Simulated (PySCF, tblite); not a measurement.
# CH9NSeSi2: geometry, infrared bands and NMR shifts

Wanted: the infrared bands and NMR shifts of CH9NSeSi2 (`[SiH3]N[SiH2]C[SeH]`), by calculation.

Programs: tblite 0.8.0 and PySCF 2.14.0, with density-fitted response routines of our own. Each step states its level of theory. These are calculated values for one molecule in the gas phase, unless marked as measured. Atoms count from 0, in the outputs and in this text.

## 1. Starting geometry

14 atoms, charge 0, multiplicity 1; geometry from: force field or distance geometry start.

Bonds of the start (Å): Si0–N1 1.80, N1–Si2 1.77, Si2–C3 1.87, C3–Se4 1.95, Si0–H5 1.46, Si0–H6 1.47, Si0–H7 1.46, N1–H8 1.05, Si2–H9 1.47, Si2–H10 1.47, C3–H11 1.11, C3–H12 1.10, Se4–H13 1.55.

## 2. Geometry optimisation with GFN2-xTB

Job settings and geometry (Å):

```
{"job": {"kind": "relax", "xc": "GFN2-xTB", "basis": "xTB"}, "charge": 0, "multiplicity": 1}
Si     2.383400    -0.573700     0.195300
N      0.674400    -0.506700     0.758300
Si    -0.229600     0.506600    -0.378000
C     -2.018600     0.636000     0.166800
Se    -2.819700    -1.145400     0.213300
H      3.170500    -1.371400     1.131800
H      2.930000     0.793500     0.126900
H      2.434900    -1.188900    -1.131200
H      0.691000    -0.010000     1.683600
H      0.338100     1.859800    -0.416900
H     -0.194000    -0.087700    -1.727000
H     -2.057400     1.062700     1.195800
H     -2.587200     1.280200    -0.514200
H     -2.716500    -1.255500    -1.326700
```

Command:

```console
> OMP_NUM_THREADS=1 python probes_run.py task.json out
```

The driver reads the jobs from task.json and runs them one after another.

The program printed:

```text
step      E/eV     max force
  0    -443.45689    1.863
  1    -443.57892    1.297
  2    -443.66726    0.598
  3    -443.69238    0.576
  4    -443.73343    0.547
  5    -443.75807    0.511
  6    -443.79837    0.566
  7    -443.82512    0.468
  8    -443.84565    0.357
  9    -443.85897    0.332
 10    -443.87439    0.348
 11    -443.88918    0.356
 12    -443.90241    0.556
 13    -443.91388    0.312
 14    -443.92101    0.145
 15    -443.92362    0.142
 16    -443.92735    0.143
 17    -443.93129    0.186
 18    -443.93587    0.201
 19    -443.93945    0.151
 20    -443.94197    0.134
 21    -443.94433    0.155
 22    -443.94702    0.157
 23    -443.94958    0.145
 24    -443.95193    0.133
 25    -443.95409    0.221
 26    -443.95656    0.156
 27    -443.95976    0.179
 28    -443.96293    0.148
 29    -443.96548    0.124
 30    -443.96818    0.118
 31    -443.97032    0.105
 32    -443.97186    0.122
 33    -443.97328    0.132
 34    -443.97521    0.119
 35    -443.97734    0.130
 36    -443.97900    0.098
 37    -443.98003    0.066
 38    -443.98075    0.082
 39    -443.98150    0.086
 40    -443.98232    0.069
 41    -443.98297    0.059
 42    -443.98338    0.052
 43    -443.98361    0.046
 44    -443.98383    0.042
 45    -443.98414    0.049
 46    -443.98458    0.068
 47    -443.98508    0.063
 48    -443.98552    0.047
 49    -443.98588    0.047
 50    -443.98628    0.056
 51    -443.98679    0.099
 52    -443.98737    0.060
 53    -443.98780    0.082
 54    -443.98810    0.044
 55    -443.98839    0.064
 56    -443.98905    0.092
 57    -443.98999    0.106
 58    -443.99107    0.090
 59    -443.99176    0.108
 60    -443.99199    0.132
 61    -443.99260    0.059
 62    -443.99303    0.071
 63    -443.99383    0.090
 64    -443.99446    0.062
 65    -443.99510    0.054
 66    -443.99555    0.064
 67    -443.99598    0.053
 68    -443.99658    0.171
 69    -443.99730    0.118
 70    -443.99848    0.072
 71    -443.99876    0.076
 72    -443.99967    0.061
 73    -444.00058    0.078
 74    -444.00145    0.063
 75    -444.00189    0.052
 76    -444.00216    0.055
 77    -444.00248    0.053
 78    -444.00291    0.059
 79    -444.00331    0.046
 80    -444.00356    0.043
 81    -444.00372    0.060
 82    -444.00390    0.050
 83    -444.00413    0.041
 84    -444.00432    0.023
 85    -444.00441    0.026
 86    -444.00448    0.031
 87    -444.00457    0.034
 88    -444.00470    0.032
 89    -444.00484    0.021
 90    -444.00492    0.011
 91    -444.00496    0.012
 92    -444.00497    0.009
```

Step by step: (not every step is listed)

| step | energy from step 0 (eV) | largest force (eV/Å) |
| --- | --- | --- |
| 0 | 0.0000 | 1.8631 |
| 1 | -0.1220 | 1.2966 |
| 2 | -0.2104 | 0.5982 |
| 3 | -0.2355 | 0.5765 |
| 4 | -0.2765 | 0.5474 |
| 5 | -0.3012 | 0.5112 |
| 6 | -0.3415 | 0.5660 |
| 7 | -0.3682 | 0.4682 |
| 8 | -0.3888 | 0.3570 |
| 15 | -0.4667 | 0.1417 |
| 22 | -0.4901 | 0.1572 |
| 29 | -0.5086 | 0.1241 |
| 36 | -0.5221 | 0.0978 |
| 43 | -0.5267 | 0.0459 |
| 50 | -0.5294 | 0.0558 |
| 57 | -0.5331 | 0.1061 |
| 64 | -0.5376 | 0.0616 |
| 71 | -0.5419 | 0.0764 |
| 78 | -0.5460 | 0.0594 |
| 85 | -0.5475 | 0.0263 |
| 87 | -0.5477 | 0.0337 |
| 88 | -0.5478 | 0.0325 |
| 89 | -0.5480 | 0.0211 |
| 90 | -0.5480 | 0.0110 |
| 91 | -0.5481 | 0.0118 |
| 92 | -0.5481 | 0.0089 |

Distances of close pairs at the start and the end, largest changes first:

| bond | before (Å) | after (Å) | change (Å) |
| --- | --- | --- | --- |
| Se4–H13 | 1.547 | 1.447 | -0.100 |
| Si0–N1 | 1.801 | 1.737 | -0.064 |
| N1–Si2 | 1.771 | 1.721 | -0.050 |
| N1–H8 | 1.050 | 1.009 | -0.041 |
| Si2–C3 | 1.875 | 1.905 | +0.031 |
| C3–H11 | 1.115 | 1.089 | -0.025 |
| Si0–H6 | 1.474 | 1.461 | -0.013 |
| C3–Se4 | 1.954 | 1.965 | +0.011 |

The next job starts from the end point, and lists it.

## 3. Harmonic vibrations with GFN2-xTB

Job settings and geometry (Å):

```
{"job": {"kind": "ir", "xc": "GFN2-xTB", "basis": "xTB"}, "charge": 0, "multiplicity": 1}
Si     2.463442    -0.555309     0.266404
N      0.757287    -0.268459     0.416439
Si    -0.245385     0.730209    -0.562413
C     -1.976456     0.720668     0.233887
Se    -2.718380    -1.087465     0.435459
H      2.846251    -1.261755     1.487537
H      3.098850     0.754416     0.144852
H      2.759579    -1.360750    -0.922612
H      0.262299    -0.927428     0.998226
H      0.262897     2.102164    -0.551222
H     -0.376547     0.228041    -1.939195
H     -1.958716     1.122073     1.246239
H     -2.691543     1.303184    -0.343896
H     -2.484256    -1.500063    -0.931871
```

The program printed:

```text
mode    cm-1     km/mol
  1      38.6      0.12
  2      44.6      0.49
  3      81.3      0.55
  4     108.2      2.65
  5     151.7      1.80
  6     166.6     16.62
  7     241.8      5.20
  8     322.4     60.84
  9     460.3     19.94
 10     532.5      6.10
 11     566.6     66.09
 12     574.5     79.05
 13     604.0     19.35
 14     627.9     28.19
 15     706.1     79.75
 16     723.9    106.57
 17     751.2    237.13
 18     763.9    207.10
 19     770.2    161.61
 20     784.6    224.27
 21     796.4    155.08
 22     824.6    462.99
 23     995.5    213.40
 24    1051.7     14.51
 25    1149.3      5.37
 26    1199.2    364.15
 27    1427.4      8.64
 28    2035.4    396.64
 29    2185.9    228.14
 30    2224.3    450.62
 31    2261.0    100.32
 32    2267.2    230.17
 33    2279.4    515.63
 34    2982.5     25.86
 35    2987.1     16.47
 36    3444.7      1.22
```

Which atoms move in the most intense modes:

| cm⁻¹ | km/mol | atoms |
| --- | --- | --- |
| 751 | 237.1 | H5 48 %, H6 30 % |
| 825 | 463.0 | H7 20 %, H6 20 %, Si0 16 %, H5 13 % |
| 1199 | 364.1 | H8 70 %, N1 26 % |
| 2035 | 396.6 | H13 98 % |
| 2186 | 228.1 | H10 91 % |
| 2224 | 450.6 | H7 90 % |
| 2267 | 230.2 | H5 90 % |
| 2279 | 515.6 | H6 78 %, H9 14 % |

## 4. Shielding tensors: PBE0/pcSseg-1

Same as in step 3 but for these lines:

```diff
@@ -1,2 +1,2 @@
-{"job": {"kind": "ir", "xc": "GFN2-xTB", "basis": "xTB"}, "charge": 0, "multiplicity": 1}
+{"job": {"kind": "nmr", "xc": "PBE0", "basis": "pcSseg-1"}, "charge": 0, "multiplicity": 1}
 Si     2.463442    -0.555309     0.266404
```

Method: GIAO PBE0/pcSseg-1 NMR shielding, non-relativistic, gas phase.

The program printed:

```text
coarse grid: 52704 points
cycle   1  E = -3077.8551287998  dE = -8.239e-01  |g| = 7.946e-01  |ddm| = 3.437e+00
cycle   2  E = -3077.8121482286  dE =  4.298e-02  |g| = 7.382e-01  |ddm| = 1.015e+00
cycle   3  E = -3077.9001114447  dE = -8.796e-02  |g| = 2.223e-01  |ddm| = 8.221e-01
cycle   4  E = -3077.9108922297  dE = -1.078e-02  |g| = 3.133e-02  |ddm| = 2.104e-01
cycle   5  E = -3077.9109825177  dE = -9.029e-05  |g| = 7.124e-03  |ddm| = 2.427e-02
cycle   6  E = -3077.9109912073  dE = -8.690e-06  |g| = 2.793e-03  |ddm| = 9.414e-03
final grid: 107480 points
cycle   7  E = -3077.9109987072  dE =  2.689e-06  |g| = 4.249e-03  |ddm| = 6.835e-03
cycle   8  E = -3077.9109921953  dE =  6.512e-06  |g| = 6.556e-03  |ddm| = 9.593e-03
cycle   9  E = -3077.9110036813  dE = -1.149e-05  |g| = 1.254e-04  |ddm| = 5.666e-03
cycle  10  E = -3077.9110036849  dE = -3.547e-09  |g| = 3.404e-05  |ddm| = 1.723e-04
cycle  11  E = -3077.9110036851  dE = -2.433e-10  |g| = 4.120e-06  |ddm| = 3.303e-05
converged SCF energy = -3077.9110036851

GIAO shielding tensors (ppm)
atom      isotropic    diamagn.    paramagn.     s11        s22        s33       span
  0 Si     405.315     879.245    -473.930    360.567    387.802    467.576    107.009
  1 N      271.096     326.280     -55.184    242.534    270.239    300.514     57.980
  2 Si     379.298     880.537    -501.239    357.955    363.064    416.876     58.921
  3 C      180.064     252.597     -72.533    174.092    176.985    189.114     15.023
  4 Se    1927.177    2998.477   -1071.301   1627.255   1712.056   2442.220    814.965
  5 H       26.922      28.477      -1.555     23.152     25.266     32.346      9.194
  6 H       26.957      28.896      -1.939     23.269     25.420     32.182      8.913
  7 H       26.879      28.698      -1.819     22.853     25.186     32.596      9.743
  8 H       31.357      34.063      -2.706     20.074     31.202     42.796     22.722
  9 H       26.701      30.081      -3.380     23.090     24.770     32.242      9.152
 10 H       27.071      30.446      -3.375     23.394     25.329     32.489      9.095
 11 H       30.565      30.954      -0.388     25.139     27.655     38.902     13.763
 12 H       29.652      29.416       0.236     21.589     28.264     39.103     17.514
 13 H       30.317      30.303       0.015     21.093     26.667     43.192     22.098
```

Run time: 26 s. Hardware: 1 thread of Arm Neoverse V1, shared host; peak memory 0.82 GiB.

The references, computed at this level on geometries of the same kind, shield at (ppm): 1H TMS 31.72, 13C TMS 186.9, 29Si TMS 349.2, 15N NH3 267.7, 77Se Me2Se 1758. Their shielding less the atom's gives the shift. The references are single molecules in the gas phase, so shifts against H2O, NH3, PH3, H3PO4 or CFCl3 are not on the usual liquid scales and can be off by tens of ppm. Atoms listed in one row are averaged.

| atoms | environment | σ (ppm) | δ (ppm) |
| --- | --- | --- | --- |
| C3 | sp3 CH2 bonded to Se and Si | 180.1 | 6.9 |
| H9, H10 | hydrogen on a silicon bonded to C, N | 26.89 | 4.83 |
| H5, H6, H7 | hydrogen on a silicon bonded to N | 26.92 | 4.80 |
| H11, H12 | hydrogen on an sp3 CH2 bonded to Se and Si | 30.11 | 1.61 |
| H13 | hydrogen on a selenium bonded to C | 30.32 | 1.40 |
| H8 | hydrogen on a nitrogen bonded to 2 Si | 31.36 | 0.36 |
| Si2 | silicon bonded to C, N, 2 H | 379.3 | -30.1 |
| Si0 | silicon bonded to N, 3 H | 405.3 | -56.2 |
| N1 | nitrogen bonded to 2 Si, H | 271.1 | -3.4 |
| Se4 | selenium bonded to C, H | 1927 | -169 |

The run also stored atomic charges by several schemes (e):

| atoms | Mulliken | IAO | Hirshfeld | ESP fit |
| --- | --- | --- | --- | --- |
| Si0 | 0.64 | 0.75 | 0.35 | 0.44 |
| N1 | -0.84 | -0.95 | -0.33 | -0.71 |
| Si2 | 0.81 | 0.90 | 0.36 | 0.58 |
| C3 | -0.59 | -0.66 | -0.18 | -0.49 |
| Se4 | -0.18 | 0.01 | 0.00 | -0.19 |

Mayer bond orders: Si0–N1 0.96, N1–Si2 0.98, Si2–C3 0.87, C3–Se4 1.02.

## 5. Summary of results

| quantity | value |
| --- | --- |
| strongest single infrared mode (GFN2-xTB) | 2279 cm⁻¹, 516 km/mol |
| zero-point energy (GFN2-xTB) | 55.9 kcal/mol |
| 13C shifts against TMS (PBE0/pcSseg-1) | 6.9 ppm |
| 1H shifts against TMS (PBE0/pcSseg-1, means over atoms taken as alike) | 4.83, 4.80, 1.61, 1.40, 0.36 ppm |
| 29Si shifts against TMS (PBE0/pcSseg-1) | -30.1, -56.2 ppm |
| 15N shifts against NH3 (PBE0/pcSseg-1) | -3.4 ppm |
| 77Se shifts against Me2Se (PBE0/pcSseg-1) | -169 ppm |

Relaxing lowered the energy by 0.548 eV in 92 steps; the close pair that moved most is Se4–H13, from 1.547 to 1.447 Å. All 36 modes are real, so the xTB geometry is a minimum. The strongest single mode, at 2279 cm⁻¹, moves mainly H6. Unscaled tight-binding wavenumbers are off by several per cent, some by more. Its intensities can rank the bands wrongly. At PBE0/pcSseg-1: The widest tensor belongs to Se4: span 815 ppm, with a paramagnetic part of -1071 ppm. Spin-orbit coupling is left out, which matters for shieldings and couplings at and beside the heavy atoms.
